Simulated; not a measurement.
# BiC3: one candidate of a structure search, part 2 of 3

Where does this trial cell of BiC3 go when cell and atoms are let free?

DFT PBE, scalar-relativistic, plane waves, PAW. Earlier steps stand in the parts before.

## 4. Relaxation on the finer mesh

The end of the coarse run is made exact in the group found at a tolerance of 0.06 Å and reduced to its primitive cell.

input.yaml

```yaml
crystal:
  lattice:
    - [5.9429044832, 0.0, 0.0]
    - [-2.9714522416, 5.1467062548, 0.0]
    - [0.0, 0.0, 3.4108373985]
  atoms:
    - { symbol: Bi, position: [0.3333333333, 0.6666666667, 0.0] }
    - { symbol: Bi, position: [0.6666666667, 0.3333333333, 0.0] }
    - { symbol: C, position: [0.8631729004, 0.1368270996, 0.5] }
    - { symbol: C, position: [0.8631729004, 0.7263458008, 0.5] }
    - { symbol: C, position: [0.2736541992, 0.1368270996, 0.5] }
    - { symbol: C, position: [0.1368270996, 0.8631729004, 0.5] }
    - { symbol: C, position: [0.1368270996, 0.2736541992, 0.5] }
    - { symbol: C, position: [0.7263458008, 0.8631729004, 0.5] }
basis:
  ecutwfc: 420
kpoints:
  mp_grid: { grid: [6, 6, 12] }
hamiltonian:
  xc: pbe
scf:
  occupations: { method: gaussian, width: 0.1 }
output:
  forces: true
  stress: true
  eigenvalues: true
  write_density: true
  write_potential: true
  elf: true
  volumetric_format: npy
relax:
  adjacent_minimum: "off"
  f_tol: 0.01
  max_steps: 80
  cell: { stress_tol: 0.05 }
```

Run with:

```console
> dft run input.yaml --threads 1 --pin off --max-ram 2560MiB --backend cpu --events-out ev --progress --plain --runs-dir out
```

The program printed:

```text
Warning: RAYON_NUM_THREADS=1 ignored (pool sized by the plan → 1); use --threads N
Engine: dft, x86_64-unknown-linux-gnu
Pseudopotentials: kind: paw
Pseudopotential: Bi, paw, valence charge 15, recommended cutoff 420 eV (normal), Bi.paw
Pseudopotential: C, paw, valence charge 4, recommended cutoff 420 eV (normal), C.paw
Functional definition: PBE
  parameter kappa = 0.804
  parameter beta = 0.06672455060314922
  exchange = pbe_x(kappa = kappa, mu = beta*pi^2/3)
  correlation = pbe_c(beta = beta)
Crystal: 8 atoms, lattice volume = 104.325 Å³
Basis set: ecut = 420 eV, 2051 PW (Γ), exchange–correlation on 80×80×48 points (8 copies of the dense FFT grid, shifted against one another)
Bands: 35, of which v1, the nominal top of the filled ones, is band 27 counted from 1 (26 counted from 0)
Symmetry: 24 space group operations
Space group: P6/mmm (ITA 191), of the structure as read, at distance tolerance 4.7e-5 Å
k-points: 49 of 432
Non-local potential: Bi, projectors of the file, l = 0: 2, l = 1: 2, l = 2: 2, l = 3: 2
Non-local potential: C, projectors of the file, l = 0: 2, l = 1: 2, l = 2: 1
PAW form: soft (Blöchl's): semilocal exchange-correlation on the pseudo side does not see the compensation charge
PAW one-centre angular grid: Bi, 590 points (default); XC on 64 Gauss nodes
PAW one-centre angular grid: C, 110 points (default); XC on 64 Gauss nodes
Initial density: superposition of atomic densities (neutral atoms: chi_scale 0, normalization atom), corrected by the library's trained network
Initial wavefunctions: pseudopotential atomic-orbital guess
Functional: x = pbe(κ = 0.804, μ = 0.2195149727645171), c = pbe(β = 0.06672455060314922)
SCF iter   1: F=—  HF=-26290.052447 eV  |F-HF|=—  |Δ(HF+E_count)|=         —  Δρ=7.21e-3  dr2=7.31e-2  ethr=1.77e-3  ⟨swp⟩=7.1  Hψ=7772  notcnv=0  defer=4
preconditioner: auto → Kerker (q_TF=auto, 2.445 Å⁻¹)  [metal: Δε(μ)=0.044 eV  Ē_g=16.507 eV  σ=0.100 eV  W_gap=0.24  n_scr=32 (ndim 8)  ℏωp=26.7 eV  f_vac=0.005  D(μ)=2.04/eV (n_scr^D=8)]
SCF iter   2: F=—  HF=-26290.043179 eV  |F-HF|=—  |Δ(HF+E_count)|=   9.27e-3  Δρ=3.20e-3  dr2=1.42e-2  ethr=1.35e-4  ⟨swp⟩=1.1  Hψ=2113  notcnv=0  defer=5
SCF iter   3: F=—  HF=-26290.042331 eV  |F-HF|=—  |Δ(HF+E_count)|=   8.48e-4  Δρ=7.50e-4  dr2=1.07e-3  ethr=2.63e-5  ⟨swp⟩=2.0  Hψ=1879  notcnv=0  defer=5
SCF iter   4: F=—  HF=-26290.042145 eV  |F-HF|=—  |Δ(HF+E_count)|=   1.86e-4  Δρ=2.09e-4  dr2=1.13e-4  ethr=1.98e-6  ⟨swp⟩=2.1  Hψ=2437  notcnv=0  defer=5
SCF iter   5: F=—  HF=-26290.042145 eV  |F-HF|=—  |Δ(HF+E_count)|=   1.47e-7  Δρ=9.82e-5  dr2=2.34e-5  ethr=2.10e-7  ⟨swp⟩=2.3  Hψ=2167  notcnv=0  defer=5
SCF iter   6: F=—  HF=-26290.042187 eV  |F-HF|=—  |Δ(HF+E_count)|=   4.23e-5  Δρ=3.02e-5  dr2=1.36e-6  ethr=4.33e-8  ⟨swp⟩=2.0  Hψ=2404  notcnv=0  defer=5
SCF iter   7: F=-26290.042189 eV  HF=-26290.042189 eV  |F-HF|=2.30e-8  |Δ(HF+E_count)|=   1.34e-6  Δρ=6.23e-6  dr2=6.92e-8  ethr=1.85e-10  ⟨swp⟩=13.9  Hψ=15243  notcnv=0
SCF 1 converged in 7 iterations: F = -26290.042189 eV  dr2 = 6.92e-8
relax step   1: F+E_penalty+E_count = -26290.04218865 eV  Δ(F+E_penalty+E_count) = +0.000e0 eV  max|allowed force component| = 6.405e-2 eV/Å  Δτ_max = 0.0000 Å  P = +0.495 GPa  Ω = 104.325 Å³  (7 SCF iters, dr2 threshold 1.00e-7 eV, accepted)
Crystal: 8 atoms, lattice volume = 104.455 Å³
Basis set: ecut = 420 eV, 2057 PW (Γ), exchange–correlation on 80×80×48 points (8 copies of the dense FFT grid, shifted against one another)
Initial density: handed on by an earlier stage of this run
Initial wavefunctions: those handed on with the density
iter 1 solved again at ethr=1.91e-5 eV; its pass at ethr=3.10e-3 eV (dr2=1.03e-2 eV) is discarded
SCF iter   1: F=—  HF=-26290.016535 eV  |F-HF|=—  |Δ(HF+E_count)|=         —  Δρ=3.51e-3  dr2=1.06e-2  ethr=1.91e-5  ⟨swp⟩=2.1  Hψ=10449  notcnv=0
preconditioner: auto → Kerker (q_TF=auto, 2.444 Å⁻¹)  [metal: Δε(μ)=0.076 eV  Ē_g=16.423 eV  σ=0.100 eV  W_gap=0.36  n_scr=32 (ndim 8)  ℏωp=26.7 eV  f_vac=0.003  D(μ)=1.23/eV (n_scr^D=6)]
SCF iter   2: F=—  HF=-26290.015273 eV  |F-HF|=—  |Δ(HF+E_count)|=   1.26e-3  Δρ=1.90e-3  dr2=3.21e-3  ethr=1.91e-5  ⟨swp⟩=1.0  Hψ=1715  notcnv=0
SCF iter   3: F=—  HF=-26290.014749 eV  |F-HF|=—  |Δ(HF+E_count)|=   5.23e-4  Δρ=1.86e-4  dr2=7.31e-5  ethr=5.94e-6  ⟨swp⟩=2.0  Hψ=2298  notcnv=0
SCF iter   4: F=—  HF=-26290.014726 eV  |F-HF|=—  |Δ(HF+E_count)|=   2.31e-5  Δρ=7.09e-5  dr2=6.97e-6  ethr=1.35e-7  ⟨swp⟩=2.0  Hψ=2308  notcnv=0
SCF iter   5: F=-26290.014726 eV  HF=-26290.014726 eV  |F-HF|=4.13e-9  |Δ(HF+E_count)|=   5.47e-7  Δρ=1.64e-5  dr2=6.74e-7  ethr=1.48e-9  ⟨swp⟩=13.2  Hψ=16604  notcnv=0
SCF 2 converged in 5 iterations: F = -26290.014726 eV  dr2 = 6.74e-7
  Residual-converged pass: ⟨swp⟩=1.1  Hψ=1916  notcnv=0  max |occ|·‖R‖ = 7.0e-9 eV (tolerance 1.0e-8 eV)  dr2=6.74e-7  dr2_onsite=3.00e-8  max |Δocc| = 2.4e-12
relax step   2: F+E_penalty+E_count = -26290.01472570 eV  Δ(F+E_penalty+E_count) = +2.746e-2 eV  max|allowed force component| = 6.537e-2 eV/Å  Δτ_max = 0.0179 Å  P = +0.018 GPa  Ω = 104.455 Å³  energy of the carried Pulay correction = -2.399e-4 eV  (5 SCF iters, dr2 threshold 8.00e-7 eV, rejected (line search))
Crystal: 8 atoms, lattice volume = 104.538 Å³
iter 1 solved again at ethr=1.25e-5 eV; its pass at ethr=3.10e-3 eV (dr2=6.73e-3 eV) is discarded
SCF iter   1: F=—  HF=-26290.047114 eV  |F-HF|=—  |Δ(HF+E_count)|=         —  Δρ=2.69e-3  dr2=6.81e-3  ethr=1.25e-5  ⟨swp⟩=2.2  Hψ=10268  notcnv=0
preconditioner: auto → Kerker (q_TF=auto, 2.444 Å⁻¹)  [metal: Δε(μ)=0.032 eV  Ē_g=16.452 eV  σ=0.100 eV  W_gap=0.18  n_scr=32 (ndim 8)  ℏωp=26.7 eV  f_vac=0.006  D(μ)=1.82/eV (n_scr^D=6)]
SCF iter   2: F=—  HF=-26290.046287 eV  |F-HF|=—  |Δ(HF+E_count)|=   8.26e-4  Δρ=1.44e-3  dr2=1.97e-3  ethr=1.25e-5  ⟨swp⟩=1.0  Hψ=1715  notcnv=0
SCF iter   3: F=—  HF=-26290.045983 eV  |F-HF|=—  |Δ(HF+E_count)|=   3.05e-4  Δρ=1.54e-4  dr2=3.79e-5  ethr=3.65e-6  ⟨swp⟩=2.0  Hψ=2292  notcnv=0
SCF iter   4: F=—  HF=-26290.045997 eV  |F-HF|=—  |Δ(HF+E_count)|=   1.46e-5  Δρ=5.11e-5  dr2=2.77e-6  ethr=7.01e-8  ⟨swp⟩=2.0  Hψ=2350  notcnv=0
SCF iter   5: F=—  HF=-26290.045997 eV  |F-HF|=—  |Δ(HF+E_count)|=   1.35e-7  Δρ=9.33e-6  dr2=1.74e-7  ethr=5.13e-9  ⟨swp⟩=2.1  Hψ=2618  notcnv=0
SCF iter   6: F=—  HF=-26290.045997 eV  |F-HF|=—  |Δ(HF+E_count)|=   1.81e-8  Δρ=4.12e-6  dr2=3.70e-8  ethr=3.22e-10  ⟨swp⟩=2.4  Hψ=2674  notcnv=0
SCF iter   7: F=—  HF=-26290.045997 eV  |F-HF|=—  |Δ(HF+E_count)|=   1.87e-8  Δρ=1.42e-6  dr2=3.78e-9  ethr=6.85e-11  ⟨swp⟩=2.0  Hψ=2521  notcnv=0
SCF iter   8: F=—  HF=-26290.045997 eV  |F-HF|=—  |Δ(HF+E_count)|=   3.67e-9  Δρ=4.36e-7  dr2=3.42e-10  ethr=6.99e-12  ⟨swp⟩=2.0  Hψ=2534  notcnv=0
SCF iter   9: F=-26290.045997 eV  HF=-26290.045997 eV  |F-HF|=1.09e-11  |Δ(HF+E_count)|=  2.58e-10  Δρ=1.39e-7  dr2=3.11e-11  ethr=1.00e-12  ⟨swp⟩=7.0  Hψ=8881  notcnv=0
the search or the solves at the SCF's close seem to have found levels that the self-consistency loop had missed (the run counts 1). By its estimate they hold under 1e-12 electrons; where the run keeps them, the occupations were computed again with them
SCF 3 converged in 9 iterations: F = -26290.045997 eV  dr2 = 3.11e-11
relax step   3: F+E_penalty+E_count = -26290.04599715 eV  Δ(F+E_penalty+E_count) = -3.808e-3 eV  max|allowed force component| = 4.729e-2 eV/Å  Δτ_max = 0.0046 Å  P = +0.110 GPa  Ω = 104.538 Å³  energy of the carried Pulay correction = -3.937e-4 eV  (9 SCF iters, accepted)
Crystal: 8 atoms, lattice volume = 104.440 Å³
iter 1 solved again at ethr=7.04e-8 eV; its pass at ethr=3.10e-3 eV (dr2=3.80e-5 eV) is discarded
SCF iter   1: F=—  HF=-26290.046353 eV  |F-HF|=—  |Δ(HF+E_count)|=         —  Δρ=1.77e-4  dr2=3.98e-5  ethr=7.04e-8  ⟨swp⟩=2.9  Hψ=8947  notcnv=0
preconditioner: auto → Kerker (q_TF=auto, 2.444 Å⁻¹)  [metal: Δε(μ)=0.055 eV  Ē_g=16.455 eV  σ=0.100 eV  W_gap=0.30  n_scr=32 (ndim 8)  ℏωp=26.7 eV  f_vac=0.005  D(μ)=1.77/eV (n_scr^D=6)]
SCF iter   2: F=—  HF=-26290.046354 eV  |F-HF|=—  |Δ(HF+E_count)|=   9.53e-7  Δρ=8.69e-5  dr2=9.05e-6  ethr=7.04e-8  ⟨swp⟩=1.2  Hψ=1723  notcnv=0
SCF iter   3: F=—  HF=-26290.046352 eV  |F-HF|=—  |Δ(HF+E_count)|=   1.36e-6  Δρ=2.09e-5  dr2=4.77e-7  ethr=1.68e-8  ⟨swp⟩=2.2  Hψ=2142  notcnv=0
SCF iter   4: F=-26290.046352 eV  HF=-26290.046352 eV  |F-HF|=8.81e-9  |Δ(HF+E_count)|=   9.20e-8  Δρ=4.31e-6  dr2=1.85e-8  ethr=3.29e-10  ⟨swp⟩=11.2  Hψ=12797  notcnv=0
SCF 4 converged in 4 iterations: F = -26290.046352 eV  dr2 = 1.85e-8
relax step   4: F+E_penalty+E_count = -26290.04635227 eV  Δ(F+E_penalty+E_count) = -3.551e-4 eV  max|allowed force component| = 2.950e-2 eV/Å  Δτ_max = 0.0002 Å  P = +0.122 GPa  Ω = 104.440 Å³  energy of the carried Pulay correction = -2.130e-4 eV  (4 SCF iters, dr2 threshold 1.77e-7 eV, accepted)
Crystal: 8 atoms, lattice volume = 104.445 Å³
iter 1 solved again at ethr=5.23e-8 eV; its pass at ethr=3.10e-3 eV (dr2=2.82e-5 eV) is discarded
SCF iter   1: F=—  HF=-26290.046411 eV  |F-HF|=—  |Δ(HF+E_count)|=         —  Δρ=1.60e-4  dr2=3.04e-5  ethr=5.23e-8  ⟨swp⟩=2.0  Hψ=7251  notcnv=0
preconditioner: auto → Kerker (q_TF=auto, 2.444 Å⁻¹)  [metal: Δε(μ)=0.056 eV  Ē_g=16.454 eV  σ=0.100 eV  W_gap=0.31  n_scr=32 (ndim 8)  ℏωp=26.7 eV  f_vac=0.005  D(μ)=1.78/eV (n_scr^D=6)]
SCF iter   2: F=—  HF=-26290.046413 eV  |F-HF|=—  |Δ(HF+E_count)|=   1.47e-6  Δρ=8.24e-5  dr2=7.72e-6  ethr=5.23e-8  ⟨swp⟩=1.5  Hψ=1827  notcnv=0
SCF iter   3: F=—  HF=-26290.046410 eV  |F-HF|=—  |Δ(HF+E_count)|=   2.45e-6  Δρ=7.80e-6  dr2=8.70e-8  ethr=1.43e-8  ⟨swp⟩=2.0  Hψ=2309  notcnv=0
SCF iter   4: F=-26290.046410 eV  HF=-26290.046410 eV  |F-HF|=1.85e-9  |Δ(HF+E_count)|=   1.91e-9  Δρ=2.77e-6  dr2=1.23e-8  ethr=1.35e-10  ⟨swp⟩=9.7  Hψ=11243  notcnv=0
SCF 5 converged in 4 iterations: F = -26290.046410 eV  dr2 = 1.23e-8
relax step   5: F+E_penalty+E_count = -26290.04641010 eV  Δ(F+E_penalty+E_count) = -5.783e-5 eV  max|allowed force component| = 8.419e-3 eV/Å  Δτ_max = 0.0006 Å  P = +0.038 GPa  Ω = 104.445 Å³  energy of the carried Pulay correction = -2.208e-4 eV  (4 SCF iters, dr2 threshold 7.28e-8 eV, accepted)
Initial wavefunctions: pseudopotential atomic-orbital guess (no wavefunctions were taken with the density)
iter 1 solved again at ethr=1.55e-7 eV; its pass at ethr=3.10e-3 eV (dr2=8.37e-5 eV) is discarded
SCF iter   1: F=—  HF=-26290.046531 eV  |F-HF|=—  |Δ(HF+E_count)|=         —  Δρ=3.15e-5  dr2=1.11e-7  ethr=1.55e-7  ⟨swp⟩=4.0  Hψ=12901  notcnv=0
preconditioner: auto → Kerker (q_TF=auto, 2.444 Å⁻¹)  [metal: Δε(μ)=0.056 eV  Ē_g=16.455 eV  σ=0.100 eV  W_gap=0.31  n_scr=32 (ndim 8)  ℏωp=26.7 eV  f_vac=0.005  D(μ)=1.78/eV (n_scr^D=6)]
SCF iter   2: F=—  HF=-26290.046535 eV  |F-HF|=—  |Δ(HF+E_count)|=   4.35e-6  Δρ=1.71e-5  dr2=3.78e-8  ethr=2.06e-10  ⟨swp⟩=3.1  Hψ=3496  notcnv=0
SCF iter   3: F=—  HF=-26290.046536 eV  |F-HF|=—  |Δ(HF+E_count)|=   6.56e-7  Δρ=1.03e-6  dr2=1.66e-9  ethr=7.00e-11  ⟨swp⟩=2.0  Hψ=2549  notcnv=0
SCF iter   4: F=—  HF=-26290.046536 eV  |F-HF|=—  |Δ(HF+E_count)|=   2.07e-9  Δρ=4.34e-7  dr2=5.92e-10  ethr=3.07e-12  ⟨swp⟩=2.6  Hψ=2564  notcnv=0
SCF iter   5: F=-26290.046536 eV  HF=-26290.046536 eV  |F-HF|=4.00e-11  |Δ(HF+E_count)|=  1.75e-10  Δρ=2.04e-7  dr2=5.17e-11  ethr=1.00e-12  ⟨swp⟩=6.3  Hψ=9951  notcnv=0
SCF 6 converged in 5 iterations: F = -26290.046536 eV  dr2 = 5.17e-11
relax step   6: F+E_penalty+E_count = -26290.04653572 eV  Δ(F+E_penalty+E_count) = -1.256e-4 eV  max|allowed force component| = 8.735e-3 eV/Å  Δτ_max = 0.0000 Å  P = +0.040 GPa  Ω = 104.445 Å³  stress off target by 4.94e-2 GPa  SCF on the basis re-selected at this cell (its energy is not comparable with the rows above)  (5 SCF iters)
basis re-selected at this cell: Δ(F+E_penalty+E_count) = -1.256e-4 eV, ΔP = +0.002 GPa vs the last step (what re-selecting the basis moved, of the pressure what is left beyond the Pulay correction that the steps carried, after the strain that the cell walked since its last selection, with what the two solves' SCF thresholds leave and, on support functions, any second-order correction that the steps lacked; it is no measure of the basis error at this ecutwfc). This SCF's stress stands 4.94e-2 GPa from its target on what of the cell is left free (relax.cell.stress_tol is 5.00e-2 GPa) and its largest allowed force component is 8.73e-3 eV/Å (relax.f_tol is 1.00e-2 eV/Å): within both
SCF converged after 5 iterations
Free energy (F): -26290.046536 eV
Harris-Foulkes:  -26290.046536 eV  (|F-HF|=4.00e-11)
Internal energy: -26290.037655 eV  (E = F + TS)
E sigma→0 (E₀):  -26290.042095 eV
Entropy (-TS):   -0.008881 eV (-1.110 meV/atom)
Fermi energy:    11.016322 eV
--- Per-component energies (eV) ---
  E_band       = -125.814191
  E_kinetic    = 1133.376720
  E_local      = -3329.185298  (includes V_loc(G=0)·N_el)
  E_nonlocal   = 1286.453541
  E_hartree    = 1017.954572
  E_xc         = -588.001256
  E_vxc        = -641.723378  (∫ρ·V_xc dr)
  E_paw        = -21920.304876  (= ΣΔE_a)
  E_vpaw       = -610.644117  (= ΣTr[D̂ρ^β])
  E_aug_tail   = -0.000857  (compensation charges beyond the density's cutoff)
  E_ewald      = -3890.330201
  E_smearing   = -0.008881  (= −TS)
  E_closure    = 0.000000  (closes the sum)
  Σ components = -26290.046536   (vs F -26290.046536, Δ=0.00e0)
--- Forces (eV/Å), atoms counted from 1 ---
  atom   1  Bi    -0.00000000     0.00000000    -0.00000000
  atom   2  Bi     0.00000000    -0.00000000     0.00000000
  atom   3  C     -0.00756473     0.00436750    -0.00000000
  atom   4  C      0.00000000    -0.00873500     0.00000000
  atom   5  C      0.00756473     0.00436750     0.00000000
  atom   6  C      0.00756473    -0.00436750     0.00000000
  atom   7  C     -0.00000000     0.00873500     0.00000000
  atom   8  C     -0.00756473    -0.00436750    -0.00000000
  max |Σ_I F_I| component: 2.78e-17 eV/Å
--- Stress (GPa, compression-positive) ---
        0.049399      -0.000000      -0.000000
       -0.000000       0.049399       0.000000
       -0.000000       0.000000       0.022388
  P = ⅓ Tr σ = 0.0404 GPa (0.404 kbar)
--- Band table (eV; the first three rows and the last of 49) ---
  k-point 0: bands = ["-12.3981", "-12.3359", "-12.3359", "-12.3344", "-12.2884", "-12.2884", "-12.2385", "-12.2385", "-12.2069", "-12.2069", "-6.7576", "-3.2421", "-3.2421", "-1.7686", "-0.4067", "0.3314", "0.3314", "3.8850", "5.9650", "7.6262", "7.6262", "7.6586", "8.3817", "8.3817", "8.9415", "8.9415", "11.4199", "13.1565", "13.1565", "13.8442", "13.8442", "13.9592", "14.5127", "15.2861", "15.2861"]
  k-point 1: bands = ["-12.3853", "-12.3353", "-12.3353", "-12.3207", "-12.2876", "-12.2876", "-12.2444", "-12.2444", "-12.2119", "-12.2119", "-6.7230", "-3.2198", "-3.2198", "-1.7235", "-0.3229", "0.3739", "0.3739", "3.8934", "5.6948", "7.5987", "7.5987", "7.6176", "8.3650", "8.3650", "8.8490", "8.8490", "10.8390", "12.8371", "12.8371", "14.0760", "14.0760", "14.2157", "14.2252", "15.3692", "15.3692"]
  k-point 2: bands = ["-12.3502", "-12.3337", "-12.3337", "-12.2855", "-12.2855", "-12.2833", "-12.2603", "-12.2603", "-12.2256", "-12.2256", "-6.6259", "-3.1580", "-3.1580", "-1.5926", "-0.0741", "0.4932", "0.4932", "3.9158", "5.0586", "7.3992", "7.4597", "7.4597", "8.3050", "8.3050", "8.6945", "8.6945", "9.5937", "12.2999", "12.2999", "13.6705", "14.4269", "14.4269", "14.6529", "15.5384", "15.5384"]
  k-point 48: bands = ["-12.3681", "-12.3395", "-12.3117", "-12.3117", "-12.3052", "-12.3052", "-12.2724", "-12.2316", "-12.1561", "-12.1561", "-6.0373", "-3.0952", "-3.0952", "0.2269", "0.2269", "0.9928", "0.9928", "3.6270", "3.7001", "5.6199", "5.8293", "5.8293", "7.1050", "7.1050", "9.1798", "9.9190", "9.9190", "10.4722", "11.8589", "11.8589", "12.6277", "14.6841", "14.6841", "15.6850", "15.6850"]
--- Relaxed structure (5 steps of the walk, 4 accepted, 1 SCFs on fresh bases) ---
  F+E_penalty+E_count = -26290.04653572 eV   max|allowed force component| = 8.735e-3 eV/Å   (the final SCF, on the basis selected at the relaxed cell)
  cell:  # Å, volume = 104.4446 Å³
    - [5.966961524134536, 9.72529635729051e-34, -4.0522068155377125e-35]
    - [-2.983480762067268, 5.167540263304821, -2.7273523431413307e-19]
    - [-2.9071261770761897e-35, -1.8074774254453343e-19, 3.3872620492593364]
  atoms:
    - { symbol: Bi, position: [0.3333333333333334, 0.6666666666666669, 4.2129717533470784e-35] }
    - { symbol: Bi, position: [0.6666666666666667, 0.3333333333333334, -4.513898307157584e-35] }
    - { symbol: C, position: [0.863543027215733, 0.13645697278426702, 0.5] }
    - { symbol: C, position: [0.863543027215733, 0.7270860544314659, 0.5] }
    - { symbol: C, position: [0.272913945568534, 0.13645697278426702, 0.5] }
    - { symbol: C, position: [0.136456972784267, 0.8635430272157331, 0.5] }
    - { symbol: C, position: [0.13645697278426702, 0.27291394556853404, 0.5] }
    - { symbol: C, position: [0.7270860544314661, 0.8635430272157331, 0.5] }
```

Run time: 26 s. Hardware: 1 thread of AMD EPYC 9R45 (Zen 5), shared host; peak memory 0.48 GiB.

The steps of the relaxation:

```csv
step,energy from step 1 (eV/cell),largest force component (eV/Å),pressure (GPa),volume (Å³)
1,0.0000,0.0641,0.50,104.33
2,0.0275,0.0654,0.02,104.45
3,-0.0038,0.0473,0.11,104.54
4,-0.0042,0.0295,0.12,104.44
5,-0.0042,0.0084,0.04,104.44
6,-0.0043,0.0087,0.04,104.44
```

Step 1 is the start. Step 6 repeats the geometry before it on a plane-wave basis chosen anew for that cell, so its energy need not be comparable with the rows above. Step 2 was tried and not accepted.

|  | before | after | change |
| --- | --- | --- | --- |
| a (Å) | 5.943 | 5.967 | +0.4 % |
| b (Å) | 5.943 | 5.967 | +0.4 % |
| c (Å) | 3.411 | 3.387 | -0.7 % |
| volume (Å³/atom) | 13.04 | 13.06 | +0.1 % |
| shortest distance (Å) | 1.408 | 1.410 | +0.1 % |
| space group (0.01 Å) | P6/mmm | P6/mmm | same |

The run keeps the 24 symmetry operations of the start, so it could not have lowered the symmetry.

Density in a lattice plane of the grid's cell (edges 5.97 and 5.97 Å, at 0.500 of the third edge), which holds C.

Values in e/Å³, 12 rows by 12 columns:
```
0.50 1.29 1.95 1.10 0.25 0.08 0.07 0.27 1.09 1.91 1.31 0.51
1.64 1.95 1.72 0.68 0.18 0.10 0.18 0.68 1.72 1.95 1.64 1.31
1.50 1.10 0.68 0.27 0.14 0.14 0.26 0.65 1.09 1.54 1.95 1.91
0.41 0.25 0.18 0.14 0.14 0.14 0.18 0.25 0.41 1.09 1.72 1.09
0.09 0.08 0.10 0.14 0.14 0.10 0.07 0.10 0.25 0.65 0.68 0.27
0.04 0.07 0.18 0.26 0.18 0.07 0.04 0.07 0.18 0.26 0.18 0.07
0.09 0.27 0.68 0.65 0.25 0.10 0.07 0.10 0.14 0.14 0.10 0.08
0.41 1.09 1.72 1.09 0.41 0.25 0.18 0.14 0.14 0.14 0.18 0.25
1.50 1.91 1.95 1.54 1.09 0.65 0.26 0.14 0.14 0.27 0.68 1.10
1.64 1.31 1.64 1.95 1.72 0.68 0.18 0.10 0.18 0.68 1.72 1.95
0.50 0.51 1.31 1.91 1.09 0.27 0.07 0.08 0.25 1.10 1.95 1.29
0.18 0.50 1.64 1.50 0.41 0.09 0.04 0.09 0.41 1.50 1.64 0.50
```
Columns run along the first of these edges and rows up along the second, over one cell in 12 and 12 even steps from the bottom left corner. Atoms in the plane (fractional): C at (0.86, 0.14), C at (0.86, 0.73), C at (0.27, 0.14), C at (0.14, 0.86), C at (0.14, 0.27), C at (0.73, 0.86).

ELF in the same plane.

Ten even steps from '0' (0.02) to '9' (0.92):
```
136778764200002467777631
565214775200136763136654
984027874101368840279867
985589862112589854899658
987898631113689878984148
766775211113577667740157
333331111112333346776675
100001111111101247999852
000012222100000257888520
000245654200000245654200
002588875200000122221000
125899974210111111110000
357667764333321111113333
775104776677531111257766
984148987898631113689878
985699845898521126898558
976897204886310147872048
545663136763100257741256
113677776420000246787763
014799975200000257999741
```
Columns run along the first of these edges and rows up along the second, over one cell in 24 and 20 even steps from the bottom left corner. Atoms in the plane (fractional): C at (0.86, 0.14), C at (0.86, 0.73), C at (0.27, 0.14), C at (0.14, 0.86), C at (0.14, 0.27), C at (0.73, 0.86).

Both are smooth fields of the valence electrons: close to the nuclei they are not physical.

Outside the cores ELF peaks at 0.92 on the C–C line, 0.7 Å from C; 0.87 beside C, off the lines to its neighbours, 0.7 Å from C.

(Part 2 of 3 ends here.)
